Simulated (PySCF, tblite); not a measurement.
# C3H11BSSi2: geometry, infrared bands and NMR shifts

What infrared bands and NMR shifts should C3H11BSSi2 (`BC1([SiH2]S[SiH3])CC1`) show?

Programs: tblite 0.8.0 and PySCF 2.14.0, with density-fitted response routines of our own. Each step states its level of theory. These are calculated values for one molecule in the gas phase, unless marked as measured. Atoms are numbered from 0 throughout.

### 1 Starting geometry

18 atoms, charge 0, multiplicity 1; geometry from: force field or distance geometry start.

Bonds of the start (Å): B0–C1 1.59, C1–Si2 1.90, Si2–S3 2.14, S3–Si4 2.13, C1–C5 1.52, C5–C6 1.53, C6–C1 1.52, B0–H7 1.19, B0–H8 1.18, Si2–H9 1.46, Si2–H10 1.47, Si4–H11 1.47, Si4–H12 1.47, Si4–H13 1.47, C5–H14 1.11, C5–H15 1.11, C6–H16 1.11, C6–H17 1.11.

### 2 Relaxing the molecule with GFN2-xTB

What the job is given:

```
{"job": {"kind": "relax", "xc": "GFN2-xTB", "basis": "xTB"}, "charge": 0, "multiplicity": 1}
B     -1.442600     1.132700     1.104900
C     -0.913900     0.005800     0.113100
Si     0.236000    -1.338300     0.802900
S      1.827200    -0.454300     1.931600
Si     2.742900     0.431600     0.222500
C     -1.909600    -0.472100    -0.930800
C     -0.715800     0.390300    -1.341000
H     -1.773200     2.195100     0.690600
H     -1.519500     0.921600     2.266900
H      0.769700    -2.146800    -0.294700
H     -0.560400    -2.212200     1.680400
H      4.027300     1.025100     0.605600
H      2.969800    -0.586500    -0.807800
H      1.875300     1.489600    -0.318900
H     -2.875900     0.081300    -0.982300
H     -1.814900    -1.526200    -1.249800
H     -0.994400     1.429700    -1.612200
H      0.063500    -0.180200    -1.892600
```

Launch:

```console
> OMP_NUM_THREADS=1 python probes_run.py task.json out
```

This one command runs all jobs of the session in turn.

Output:

```text
step      E/eV     max force
  0    -543.57748    1.326
  1    -543.71266    0.894
  2    -543.81241    0.417
  3    -543.82771    0.343
  4    -543.86272    0.284
  5    -543.87079    0.228
  6    -543.87829    0.181
  7    -543.88146    0.155
  8    -543.88472    0.125
  9    -543.88732    0.110
 10    -543.89000    0.131
 11    -543.89300    0.155
 12    -543.89705    0.204
 13    -543.90188    0.184
 14    -543.90664    0.168
 15    -543.91018    0.164
 16    -543.91258    0.150
 17    -543.91485    0.125
 18    -543.91706    0.111
 19    -543.91886    0.097
 20    -543.92027    0.089
 21    -543.92156    0.081
 22    -543.92300    0.100
 23    -543.92467    0.115
 24    -543.92629    0.094
 25    -543.92756    0.091
 26    -543.92851    0.079
 27    -543.92946    0.082
 28    -543.93056    0.096
 29    -543.93157    0.076
 30    -543.93219    0.053
 31    -543.93247    0.036
 32    -543.93265    0.033
 33    -543.93283    0.037
 34    -543.93304    0.039
 35    -543.93325    0.040
 36    -543.93345    0.043
 37    -543.93369    0.041
 38    -543.93396    0.039
 39    -543.93423    0.040
 40    -543.93446    0.028
 41    -543.93470    0.036
 42    -543.93501    0.042
 43    -543.93540    0.058
 44    -543.93576    0.050
 45    -543.93605    0.041
 46    -543.93630    0.034
 47    -543.93658    0.045
 48    -543.93687    0.044
 49    -543.93707    0.029
 50    -543.93722    0.029
 51    -543.93737    0.041
 52    -543.93758    0.055
 53    -543.93783    0.048
 54    -543.93804    0.029
 55    -543.93820    0.034
 56    -543.93840    0.049
 57    -543.93869    0.071
 58    -543.93906    0.068
 59    -543.93940    0.039
 60    -543.93968    0.038
 61    -543.93997    0.048
 62    -543.94034    0.071
 63    -543.94062    0.069
 64    -543.94095    0.036
 65    -543.94109    0.026
 66    -543.94128    0.039
 67    -543.94146    0.051
 68    -543.94183    0.055
 69    -543.94215    0.047
 70    -543.94242    0.034
 71    -543.94262    0.032
 72    -543.94280    0.042
 73    -543.94295    0.037
 74    -543.94307    0.028
 75    -543.94318    0.030
 76    -543.94332    0.036
 77    -543.94345    0.048
 78    -543.94362    0.049
 79    -543.94379    0.034
 80    -543.94394    0.036
 81    -543.94404    0.036
 82    -543.94413    0.021
 83    -543.94419    0.026
 84    -543.94428    0.039
 85    -543.94442    0.045
 86    -543.94462    0.040
 87    -543.94481    0.033
 88    -543.94496    0.029
 89    -543.94508    0.024
 90    -543.94522    0.030
 91    -543.94537    0.026
 92    -543.94548    0.021
 93    -543.94556    0.018
 94    -543.94562    0.021
 95    -543.94570    0.021
 96    -543.94581    0.021
 97    -543.94593    0.018
 98    -543.94601    0.020
 99    -543.94606    0.021
100    -543.94611    0.018
101    -543.94618    0.021
102    -543.94632    0.030
103    -543.94655    0.052
104    -543.94685    0.060
105    -543.94713    0.043
106    -543.94737    0.037
107    -543.94758    0.041
108    -543.94787    0.062
109    -543.94829    0.065
110    -543.94901    0.047
111    -543.94928    0.049
112    -543.94973    0.062
113    -543.95021    0.075
114    -543.95086    0.090
115    -543.95139    0.048
116    -543.95180    0.055
117    -543.95222    0.075
118    -543.95267    0.078
119    -543.95318    0.060
120    -543.95357    0.047
121    -543.95387    0.061
122    -543.95412    0.047
123    -543.95444    0.040
124    -543.95478    0.028
125    -543.95505    0.027
126    -543.95517    0.023
127    -543.95529    0.024
128    -543.95541    0.022
129    -543.95557    0.027
130    -543.95571    0.026
131    -543.95581    0.022
132    -543.95588    0.017
133    -543.95594    0.016
134    -543.95601    0.020
135    -543.95608    0.020
136    -543.95614    0.016
137    -543.95620    0.015
138    -543.95625    0.018
139    -543.95629    0.015
140    -543.95634    0.014
141    -543.95638    0.015
142    -543.95641    0.015
143    -543.95645    0.013
144    -543.95647    0.012
145    -543.95649    0.008
```

Relaxation path: (not every step is listed)

| step | energy from step 0 (eV) | largest force (eV/Å) |
| --- | --- | --- |
| 0 | 0.0000 | 1.3264 |
| 1 | -0.1352 | 0.8945 |
| 2 | -0.2349 | 0.4165 |
| 3 | -0.2502 | 0.3427 |
| 4 | -0.2852 | 0.2843 |
| 5 | -0.2933 | 0.2285 |
| 6 | -0.3008 | 0.1814 |
| 7 | -0.3040 | 0.1553 |
| 8 | -0.3072 | 0.1246 |
| 21 | -0.3441 | 0.0808 |
| 34 | -0.3556 | 0.0395 |
| 47 | -0.3591 | 0.0452 |
| 60 | -0.3622 | 0.0381 |
| 73 | -0.3655 | 0.0370 |
| 86 | -0.3671 | 0.0395 |
| 99 | -0.3686 | 0.0207 |
| 112 | -0.3723 | 0.0617 |
| 125 | -0.3776 | 0.0266 |
| 138 | -0.3788 | 0.0177 |
| 140 | -0.3789 | 0.0140 |
| 141 | -0.3789 | 0.0150 |
| 142 | -0.3789 | 0.0150 |
| 143 | -0.3790 | 0.0127 |
| 144 | -0.3790 | 0.0121 |
| 145 | -0.3790 | 0.0076 |

Close pairs (by a distance rule), those that changed most:

| bond | before (Å) | after (Å) | change (Å) |
| --- | --- | --- | --- |
| C5–C6 | 1.529 | 1.474 | -0.055 |
| B0–C1 | 1.592 | 1.544 | -0.047 |
| C5–H14 | 1.115 | 1.080 | -0.035 |
| C6–H17 | 1.112 | 1.081 | -0.031 |
| C6–H16 | 1.110 | 1.080 | -0.030 |
| C5–H15 | 1.105 | 1.080 | -0.025 |
| B0–H7 | 1.187 | 1.172 | -0.016 |
| Si2–H10 | 1.472 | 1.458 | -0.015 |

The final coordinates are the input of the step that follows.

### 3 Vibrational analysis with GFN2-xTB

What the job is given:

```
{"job": {"kind": "ir", "xc": "GFN2-xTB", "basis": "xTB"}, "charge": 0, "multiplicity": 1}
B     -1.049406     1.200781     0.898936
C     -0.840843    -0.062572     0.035412
Si     0.125141    -1.535372     0.714313
S      1.972744    -0.911154     1.627976
Si     2.639531     0.723914     0.416595
C     -2.005747    -0.439926    -0.881816
C     -0.778095     0.115640    -1.479735
H     -1.503954     2.167661     0.417695
H     -0.775988     1.196996     2.036626
H      0.471512    -2.449809    -0.377484
H     -0.574217    -2.226844     1.790257
H      3.905399     1.092395     1.025263
H      2.804359     0.261862    -0.958477
H      1.644595     1.790291     0.477372
H     -2.890589     0.177992    -0.845006
H     -2.217786    -1.491905    -1.004639
H     -0.803383     1.123423    -1.867165
H     -0.132033    -0.547049    -2.037780
```

Output:

```text
mode    cm-1     km/mol
  1      31.8      3.91
  2      41.2      0.02
  3      84.3      2.34
  4     116.0      0.55
  5     141.5      1.34
  6     185.4      0.26
  7     238.8      0.35
  8     248.7      0.86
  9     293.2      1.36
 10     314.3      5.66
 11     471.5     19.93
 12     482.6     29.68
 13     510.8    137.84
 14     528.8     59.88
 15     559.9     55.29
 16     582.5     11.59
 17     606.5      7.15
 18     711.4    374.09
 19     753.4     96.88
 20     764.9    165.70
 21     772.6    452.58
 22     792.1    276.89
 23     803.8      9.21
 24     815.0     22.94
 25     822.7    170.28
 26     883.8     40.50
 27     907.8     27.32
 28     946.0      1.94
 29    1035.3     88.04
 30    1056.5      1.52
 31    1066.0      0.63
 32    1149.8      0.31
 33    1171.8      5.97
 34    1239.3     88.11
 35    1328.9     37.93
 36    1444.6      0.08
 37    1485.6      1.18
 38    2233.2    216.39
 39    2278.7    354.68
 40    2291.0    134.73
 41    2312.8    237.32
 42    2363.9    193.34
 43    2621.0    108.67
 44    2657.6    128.32
 45    3069.0     13.63
 46    3077.2     13.32
 47    3082.8     23.79
 48    3094.0     50.10
```

Which atoms move in the most intense modes:

| cm⁻¹ | km/mol | atoms |
| --- | --- | --- |
| 711 | 374.1 | H9 38 %, H10 36 %, Si2 12 % |
| 773 | 452.6 | H11 34 %, H13 26 %, H12 25 % |
| 792 | 276.9 | H13 49 %, H12 40 % |
| 823 | 170.3 | H8 32 %, H7 30 %, B0 25 % |
| 2233 | 216.4 | H9 95 % |
| 2279 | 354.7 | H13 56 %, H12 39 % |
| 2313 | 237.3 | H10 94 % |
| 2364 | 193.3 | H11 97 % |

### 4 NMR shieldings: PBE0/pcSseg-1

Settings changed since step 3:

```diff
@@ -1,2 +1,2 @@
-{"job": {"kind": "ir", "xc": "GFN2-xTB", "basis": "xTB"}, "charge": 0, "multiplicity": 1}
+{"job": {"kind": "nmr", "xc": "PBE0", "basis": "pcSseg-1"}, "charge": 0, "multiplicity": 1}
 B     -1.049406     1.200781     0.898936
```

Method: GIAO PBE0/pcSseg-1 NMR shielding, non-relativistic, gas phase.

Output:

```text
coarse grid: 16040 points
cycle   1  E = -1122.2529430284  dE =  5.652e-01  |g| = 3.635e-01  |ddm| = 3.794e+00
cycle   2  E = -1122.2491631414  dE =  3.780e-03  |g| = 3.987e-01  |ddm| = 9.315e-01
cycle   3  E = -1122.2919737619  dE = -4.281e-02  |g| = 4.274e-02  |ddm| = 5.090e-01
cycle   4  E = -1122.2922808899  dE = -3.071e-04  |g| = 2.056e-02  |ddm| = 5.802e-02
cycle   5  E = -1122.2923854975  dE = -1.046e-04  |g| = 5.726e-03  |ddm| = 2.996e-02
cycle   6  E = -1122.2923938294  dE = -8.332e-06  |g| = 1.013e-03  |ddm| = 8.364e-03
final grid: 139528 points
cycle   7  E = -1122.3332854793  dE = -3.718e-05  |g| = 7.642e-03  |ddm| = 3.202e-02
cycle   8  E = -1122.3332738201  dE =  1.166e-05  |g| = 1.009e-02  |ddm| = 1.761e-02
cycle   9  E = -1122.3333005116  dE = -2.669e-05  |g| = 6.539e-04  |ddm| = 1.072e-02
cycle  10  E = -1122.3333006138  dE = -1.022e-07  |g| = 1.678e-04  |ddm| = 8.388e-04
cycle  11  E = -1122.3333006201  dE = -6.311e-09  |g| = 5.785e-05  |ddm| = 2.097e-04
cycle  12  E = -1122.3333006210  dE = -8.320e-10  |g| = 1.562e-05  |ddm| = 8.765e-05
converged SCF energy = -1122.3333006210

GIAO shielding tensors (ppm)
atom      isotropic    diamagn.    paramagn.     s11        s22        s33       span
  0 B       14.911     194.234    -179.323    -57.985    -18.757    121.474    179.459
  1 C      176.093     259.648     -83.555    114.285    194.819    219.175    104.890
  2 Si     360.809     880.961    -520.152    316.350    355.555    410.521     94.171
  3 S      823.275    1060.298    -237.023    765.307    813.398    891.121    125.814
  4 Si     406.739     880.328    -473.589    371.789    399.304    449.124     77.334
  5 C      173.100     254.767     -81.667    147.605    180.997    190.698     43.093
  6 C      164.662     250.209     -85.547    127.058    176.129    190.798     63.740
  7 H       24.830      31.597      -6.767     17.193     27.966     29.332     12.140
  8 H       24.129      31.079      -6.950     16.649     26.086     29.653     13.005
  9 H       27.289      30.449      -3.161     22.625     26.933     32.309      9.684
 10 H       26.508      29.502      -2.994     21.723     25.363     32.439     10.717
 11 H       27.090      28.870      -1.780     22.980     24.590     33.700     10.719
 12 H       27.125      30.410      -3.285     23.513     25.197     32.663      9.149
 13 H       27.785      31.546      -3.761     23.794     27.728     31.832      8.038
 14 H       30.434      31.391      -0.958     24.238     26.547     40.517     16.279
 15 H       30.698      31.637      -0.939     24.450     28.464     39.181     14.732
 16 H       30.418      31.868      -1.450     24.911     26.444     39.899     14.989
 17 H       30.542      32.137      -1.594     25.483     28.208     37.935     12.453
```

Run time: 33 s. Hardware: 1 thread of Arm Neoverse V2, shared host; peak memory 0.99 GiB.

Shifts follow as δ = σ(reference) − σ, with reference shieldings (ppm) from runs at the same level and on the same kind of geometry: 1H TMS 31.72, 13C TMS 186.9, 29Si TMS 349.2, 11B BF3·OEt2 100.1, 33S CS2 504. The references are single molecules in the gas phase. Atoms listed in one row are averaged.

| atoms | environment | σ (ppm) | δ (ppm) | δ scaled to CDCl3 |
| --- | --- | --- | --- | --- |
| C5, C6 | three-membered-ring carbon | 168.9 | 18.0 | 15.7 |
| C1 | three-membered-ring carbon | 176.1 | 10.8 | 8.7 |
| H7, H8 | hydrogen on a boron bonded to C | 24.48 | 7.24 | – |
| H9, H10 | hydrogen on a silicon bonded to C, S | 26.90 | 4.82 | – |
| H11, H12, H13 | hydrogen on a silicon bonded to S | 27.33 | 4.38 | – |
| H14, H16 | hydrogen on a three-membered-ring carbon | 30.43 | 1.29 | 1.32 |
| H15, H17 | hydrogen on a three-membered-ring carbon | 30.62 | 1.10 | 1.14 |
| B0 | boron bonded to C, 2 H | 14.9 | 85.2 | – |
| Si2 | silicon bonded to C, S, 2 H | 360.8 | -11.7 | – |
| Si4 | silicon bonded to S, 3 H | 406.7 | -57.6 | – |
| S3 | sulfur bonded to 2 Si | 823 | -320 | – |

The scaled column applies a straight-line fit of computed shieldings to shifts measured in CDCl3, with any fitted terms for Cl, Br or S neighbours (root-mean-square error 0.16 ppm for H, 1.9 ppm for C).

The run also stored atomic charges by several schemes (e):

| atoms | Mulliken | IAO | Hirshfeld | ESP fit |
| --- | --- | --- | --- | --- |
| B0 | 0.20 | 0.03 | 0.13 | 0.25 |
| C1 | -0.82 | -0.40 | -0.15 | -0.06 |
| Si2 | 0.67 | 0.70 | 0.31 | 0.36 |
| S3 | -0.54 | -0.44 | -0.19 | -0.38 |
| Si4 | 0.47 | 0.56 | 0.30 | 0.34 |
| C5, C6 | -0.15 | -0.25 | -0.07 | -0.29 |

Mayer bond orders: B0–C1 0.99, C1–Si2 0.85, Si2–S3 0.94, S3–Si4 0.96, C1–C5 0.89, C5–C6 0.99, C6–C1 0.90.

Ring of atoms C1, C5, C6: NICS(0) -44.6, NICS(1) -7.9, NICS(1)zz -23.8 ppm (means of both faces).

In rings of three or four atoms NICS is ruled by the nearby σ bonds, so it says little on aromaticity.

Orbitals, density, ELF and potential are computed afterwards from the orbital file.

Frontier orbitals at PBE0/pcSseg-1, with the share of their density that lies nearest to each atom:

| orbital | energy (eV) | lies on |
| --- | --- | --- |
| HOMO | -7.18 | S3 76 % |
| LUMO | -1.45 | B0 45 %; H7, H8 about 13 % each; H13 7 % |

ELF in a plane through or near 6 of the atoms.

Values, 10 rows by 14 columns:
```
0.00 0.00 0.00 0.00 0.00 0.00 0.00 0.00 0.00 0.00 0.00 0.00 0.00 0.00
0.00 0.00 0.00 0.00 0.00 0.00 0.02 0.12 0.01 0.00 0.00 0.00 0.00 0.00
0.00 0.00 0.00 0.10 0.57 0.18 0.55 0.99 0.40 0.00 0.00 0.00 0.00 0.00
0.00 0.00 0.00 0.24 0.81 0.69 0.43 0.62 0.11 0.77 0.92 0.00 0.00 0.00
0.00 0.01 0.28 0.20 0.76 0.61 0.26 0.78 0.30 0.93 0.83 0.01 0.00 0.00
0.00 0.26 1.00 0.99 0.79 0.25 0.03 0.68 0.61 0.33 0.93 0.10 0.00 0.00
0.00 0.03 0.97 0.67 0.94 1.00 0.08 0.15 0.04 0.18 0.96 0.06 0.00 0.00
0.00 0.00 0.00 0.02 0.79 0.99 0.02 0.24 0.46 0.01 0.00 0.00 0.00 0.00
0.00 0.00 0.00 0.00 0.00 0.01 0.00 0.06 0.20 0.00 0.00 0.00 0.00 0.00
0.00 0.00 0.00 0.00 0.00 0.00 0.00 0.00 0.00 0.00 0.00 0.00 0.00 0.00
```
The map spans 13.5 Å across and 10.1 Å up, centred on the molecule. Atoms in the plane (x, y in Å): Si4 (-2.7, -0.3), C5 (2.2, 0.1), H11 (-4.2, -0.4), H13 (-2.0, -1.5), H14 (2.9, -0.6), H15 (2.6, 1.1).

log10 of the density (e/Å³) in the same plane.

Ten even steps from '0' (-4.0) to '9' (1.5):
```
0000000000000000000000000000
0000000000011111100000000000
0000000011122332210000000000
0000001223334444321000000000
0000012344445665432110000000
0000123455555776433321000000
0000124556656666545543100000
0001234566666666556654200000
0012345566655666667764210000
0123566676655667779764310000
0124677797654567778765310000
0124566677654566666765310000
0023455567754455545554210000
0012334456654445443433100000
0001122344443344433211000000
0000011233332334432100000000
0000000111211223321100000000
0000000000000111110000000000
0000000000000000000000000000
0000000000000000000000000000
```
The map spans 13.5 Å across and 10.1 Å up, centred on the molecule. Atoms in the plane (x, y in Å): Si4 (-2.7, -0.3), C5 (2.2, 0.1), H11 (-4.2, -0.4), H13 (-2.0, -1.5), H14 (2.9, -0.6), H15 (2.6, 1.1).

On the surface of density 0.002 e/bohr³ the electrostatic potential runs from -1.04 V near S3 to 1.29 V near B0.

### 5 Outcome

```
                                                               quantity                             value
                              strongest single infrared mode (GFN2-xTB)              773 cm⁻¹, 453 km/mol
                                           zero-point energy (GFN2-xTB)                     77.9 kcal/mol
13C shifts against TMS (PBE0/pcSseg-1, means over atoms taken as alike)                    18.0, 10.8 ppm
 1H shifts against TMS (PBE0/pcSseg-1, means over atoms taken as alike)  7.24, 4.82, 4.38, 1.29, 1.10 ppm
                            11B shifts against BF3·OEt2 (PBE0/pcSseg-1)                          85.2 ppm
                                29Si shifts against TMS (PBE0/pcSseg-1)                  -11.7, -57.6 ppm
                                 33S shifts against CS2 (PBE0/pcSseg-1)                          -320 ppm
                                  surface potential, least and greatest                -1.04 V and 1.29 V
```

In words: The optimisation took 145 steps and gained 0.379 eV; among the close pairs (by a distance rule), C5–C6 changed most, from 1.529 to 1.474 Å. All 48 modes are real, so the xTB geometry is a minimum. The strongest single mode, at 773 cm⁻¹, has its largest shares on H11, H13 and H12 (the list is cut at 3 atoms). GFN2-xTB is a fitted tight-binding method: band positions and strengths are rough. Its intensities can rank the bands wrongly. At PBE0/pcSseg-1: The largest span, 179 ppm, is at B0, where the paramagnetic term is -179 ppm. At PBE0/pcSseg-1, counted by nearest atom on the grid, the HOMO lies on S3 76 %, the LUMO on B0 45 %; H7, H8 about 13 % each.
